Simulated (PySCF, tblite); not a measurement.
# C₅H₂BrN₃: geometry, infrared bands and NMR shifts

Wanted: the infrared bands and NMR shifts of C₅H₂BrN₃ (`N#Cc1cc(Br)cnn1`), by calculation.

Programs: tblite 0.8.0 and PySCF 2.14.0, with density-fitted response routines of our own. Each step states its level of theory. These are calculated values for one molecule in the gas phase, unless marked as measured. Atoms count from 0, in the outputs and in this text.

## 1. The starting structure

11 atoms, charge 0, multiplicity 1; geometry from: force field or distance geometry start.

Bonds of the start (Å): N0–C1 1.17, C1–C2 1.42, C2–C3 1.40, C3–C4 1.39, C4–Br5 1.89, C4–C6 1.38, C6–N7 1.35, N7–N8 1.36, N8–C2 1.35, C3–H9 1.08, C6–H10 1.09.

## 2. Relaxing the molecule with GFN2-xTB

Job settings and geometry (Å):

```
{"job": {"kind": "relax", "xc": "GFN2-xTB", "basis": "xTB"}, "charge": 0, "multiplicity": 1}
N      3.586900     0.572300    -0.124800
C      2.460400     0.248200    -0.098800
C      1.087400    -0.111000    -0.041000
C      0.086500     0.863400     0.004000
C     -1.229700     0.417000     0.060300
Br    -2.648100     1.663000     0.128800
C     -1.487000    -0.934900     0.030900
N     -0.491700    -1.847400    -0.017000
N      0.806600    -1.433900    -0.060100
H      0.329800     1.911200     0.029500
H     -2.495700    -1.345100     0.062200
```

Run with:

```
$ OMP_NUM_THREADS=1 python probes_run.py task.json out
```

This one command runs all jobs of the session in turn.

**Question.** This job is followed by: GFN2-xTB harmonic vibrations, gas phase; GIAO PBE0/pcSseg-1 NMR shielding, non-relativistic, gas phase. What will the session give for the following? strongest single infrared mode (GFN2-xTB); zero-point energy (GFN2-xTB); 13C shifts against TMS (PBE0/pcSseg-1); 1H shifts against TMS (PBE0/pcSseg-1); 15N shifts against NH3 (PBE0/pcSseg-1); 79Br shifts against HBr (PBE0/pcSseg-1); surface potential, least and greatest.

**Answer**, as computed:

| quantity | value |
| --- | --- |
| strongest single infrared mode (GFN2-xTB) | 2384 cm⁻¹, 113 km/mol |
| zero-point energy (GFN2-xTB) | 38.8 kcal/mol |
| 13C shifts against TMS (PBE0/pcSseg-1) | 156.9, 152.5, 143.6, 142.1, 121.3 ppm |
| 1H shifts against TMS (PBE0/pcSseg-1) | 9.71, 8.03 ppm |
| 15N shifts against NH3 (PBE0/pcSseg-1) | 472.0, 468.8, 327.7 ppm |
| 79Br shifts against HBr (PBE0/pcSseg-1) | 656 ppm |
| surface potential, least and greatest | -1.47 V and 1.78 V |

The optimisation took 15 steps and gained 0.252 eV; among the close pairs (by a distance rule), N7–N8 changed most, from 1.363 to 1.288 Å. All 27 modes are real, so the xTB geometry is a minimum. The strongest single mode, at 2384 cm⁻¹, moves mainly C1 and N0. Unscaled tight-binding wavenumbers are off by several per cent, some by more. Its intensities can rank the bands wrongly. C4 stands next to heavy halogen, whose spin-orbit shielding this run leaves out, so the computed shift lies too far downfield, most of all for carbon beside Br or I. At PBE0/pcSseg-1: Shielding is most anisotropic at Br5 (span 1305 ppm, paramagnetic term -1154 ppm). NICS(1)zz of -26 ppm above the planar ring from C2 marks a diatropic (aromatic) ring current. At PBE0/pcSseg-1, counted by nearest atom on the grid, the HOMO lies on N7, N8 about 39 % each; C2, C6 about 7 % each, the LUMO on C2, C6 about 20 % each; N0, N8 about 14 % each. Spin-orbit coupling is left out, which matters for shieldings and couplings at and beside the heavy atoms.

Wall time with 11 atoms in the input: PBE0/pcSseg-1 NMR shielding in PySCF, 59 s, on one thread of Arm Neoverse N1. The hosts were shared, so the times are rough.
